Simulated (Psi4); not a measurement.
**GaF (SMILES [F][Ga]): CCSD(T)/aug-pcseg-1 (sweep point 2)**

What is the energy change on altering one bond length of GaF at CCSD(T)/aug-pcseg-1 (sweep point 2)? 

The results are computed with Psi4 1.11.

**1. The molecule**

GaF: 2 atoms, total charge 0, spin state singlet. As SMILES, `[F][Ga]`. The coordinates come from a PBE0-D4/def2-TZVP relaxation.

Bond lengths: F1–Ga2 1.787 Å.

**2. A single-point energy at CCSD(T)/aug-pcseg-1 (sweep point 2)**

File calc.inp:

```
memory 1600 MB

molecule geom {
  F      0.00000000     0.00000000     0.01190527
  Ga     0.00000000     0.00000000     3.38799548
  units au
  symmetry c1
}

set globals {
  basis           aug-pcseg-1
  reference       rhf
  puream          true
  scf_type        pk
  num_frozen_docc 10
}

energy("ccsd(t)")
```

Command:

```
$ psi4 -i calc.inp -o calc.out -n 1
```

calc.out, shortened:

```text
[...]
  Running in c1 symmetry.
[...]
  Nuclear repulsion =   82.639971874448236
[...]
  Multiplicity = 1
[...]
  Nalpha       = 20
  Nbeta        = 20
[...]
    Number of basis functions: 59
[...]
   @RHF iter   1: -2022.09705121081902   -4.90028e+00   1.48472e-02 DIIS/ADIIS
[...]
   @RHF iter  10: -2022.46682717412841   -2.95586e-12   3.50835e-09 DIIS
[...]
    Orbital Energies [Eh]
    ---------------------
    Doubly Occupied:
       1A   -378.748845     2A    -48.133956     3A    -42.495657
       4A    -42.495657     5A    -42.494087     6A    -26.207299
       7A     -6.411150     8A     -4.522580     9A     -4.522580
      10A     -4.517575    11A     -1.510352    12A     -1.233426
      13A     -1.233426    14A     -1.228306    15A     -1.228306
      16A     -1.226296    17A     -0.641077    18A     -0.582830
      19A     -0.582830    20A     -0.369472
[...]
  @RHF Final Energy: -2022.46682717412841
   => Energetics <=
    Nuclear Repulsion Energy =             82.6399718744482357
    One-Electron Energy =               -2989.4421839442202327
    Two-Electron Energy =                 884.3353848956435286
    Total Energy =                      -2022.4668271741284116
[...]
 Multipole Moments:
 ------------------------------------------------------------------------------------
     Multipole            Electronic (a.u.)      Nuclear  (a.u.)        Total (a.u.)
 ------------------------------------------------------------------------------------
 L = 1.  Multiply by 2.5417464519 to convert [e a0] to [Debye]
 Dipole X            :         -0.0000000            0.0000000           -0.0000000
 Dipole Y            :         -0.0000000            0.0000000           -0.0000000
 Dipole Z            :          2.1132384           -1.2049111            0.9083273
 Magnitude           :                                                    0.9083273
[...]
      * MP2 total energy                      = -2022.726626338183451
[...]
      * CCSD total energy                     = -2022.735996458794943
[...]
      * CCSD(T) total energy                  = -2022.743036890404710
[...]
```

Run time: 8.4 s. Hardware: 1 thread of Intel Xeon at 2.70GHz, shared host; peak memory 0.25 GiB.

**3. The distorted shape, same level**

File job.in:

```
memory 1600 MB

molecule {
  F      0.00000000     0.00000000    -2.68898579
  Ga     0.00000000     0.00000000     3.38799548
  units bohr
  symmetry c1
}

set basis aug-pcseg-1
set reference rhf
set puream true
set scf_type pk
set num_frozen_docc 10

e = energy('ccsd(t)')
```

Command:

```
$ psi4 job.in job.out -n 1
```

job.out, shortened:

```text
[...]
  Running in c1 symmetry.
[...]
  Nuclear repulsion =   45.910952758292773
[...]
  Multiplicity = 1
[...]
  Nalpha       = 20
  Nbeta        = 20
[...]
    Number of basis functions: 59
[...]
   @RHF iter   1: -2021.97581034658810   -5.35076e+00   1.57249e-02 DIIS/ADIIS
[...]
   @RHF iter  11: -2022.33330596897645   -2.72848e-12   3.13834e-09 DIIS
[...]
    Orbital Energies [Eh]
    ---------------------
    Doubly Occupied:
       1A   -378.875239     2A    -48.259207     3A    -42.619902
       4A    -42.619902     5A    -42.619770     6A    -26.014189
       7A     -6.529470     8A     -4.637454     9A     -4.637454
      10A     -4.635981    11A     -1.346023    12A     -1.346023
      13A     -1.344703    14A     -1.344496    15A     -1.344496
      16A     -1.275397    17A     -0.520192    18A     -0.377256
      19A     -0.377256    20A     -0.368774
[...]
  @RHF Final Energy: -2022.33330596897645
   => Energetics <=
    Nuclear Repulsion Energy =             45.9109527582927726
    One-Electron Energy =               -2914.3021500487479898
    Two-Electron Energy =                 846.0578913214787917
    Total Energy =                      -2022.3333059689764468
[...]
 Multipole Moments:
 ------------------------------------------------------------------------------------
     Multipole            Electronic (a.u.)      Nuclear  (a.u.)        Total (a.u.)
 ------------------------------------------------------------------------------------
 L = 1.  Multiply by 2.5417464519 to convert [e a0] to [Debye]
 Dipole X            :         -0.0000000            0.0000000           -0.0000000
 Dipole Y            :         -0.0000000            0.0000000           -0.0000000
 Dipole Z            :          7.1592122           -2.1688467            4.9903655
 Magnitude           :                                                    4.9903655
[...]
      * MP2 total energy                      = -2022.598471026382640
[...]
      * CCSD total energy                     = -2022.608059492839175
[...]
      * CCSD(T) total energy                  = -2022.616369803390853
[...]
```

Run time: 9 s. Hardware: 1 thread of Intel Xeon at 2.70GHz, shared host; peak memory 0.26 GiB.

**4. Results**

At CCSD(T)/aug-pcseg-1 (sweep point 2), 10 core orbitals frozen:

```
                                                          quantity           value
                                         first shape: total energy  -2022.74304 Eh
                  first shape: HOMO energy (Hartree–Fock orbitals)       -10.05 eV
                  first shape: LUMO energy (Hartree–Fock orbitals)         0.49 eV
                first shape: HOMO–LUMO gap (Hartree–Fock orbitals)        10.54 eV
         first shape: correlation energy (10 core orbitals frozen)      -276.2 mEh
                                       first shape: (T) correction       -7.04 mEh
                                        first shape: T1 diagnostic           0.015
                                     distorted shape: total energy  -2022.61637 Eh
              distorted shape: HOMO energy (Hartree–Fock orbitals)       -10.03 eV
              distorted shape: LUMO energy (Hartree–Fock orbitals)        -1.14 eV
            distorted shape: HOMO–LUMO gap (Hartree–Fock orbitals)         8.89 eV
     distorted shape: correlation energy (10 core orbitals frozen)      -283.1 mEh
                                   distorted shape: (T) correction       -8.31 mEh
                                    distorted shape: T1 diagnostic           0.028
energy change with the F1–Ga2 bond stretched from 1.787 to 3.216 Å        3.447 eV
```

**Reading.** With the F1–Ga2 bond stretched from 1.787 to 3.216 Å the energy rises by 3.45 eV (79 kcal/mol). The first shape isn't relaxed at this level, so the change isn't measured from a minimum. The triples (first shape) make up 2.5 % of the correlation energy. The T1 diagnostic (distorted shape) of 0.028 is above the customary mark for such species, so a single reference may not serve. The triples (distorted shape) make up 2.9 % of the correlation energy.
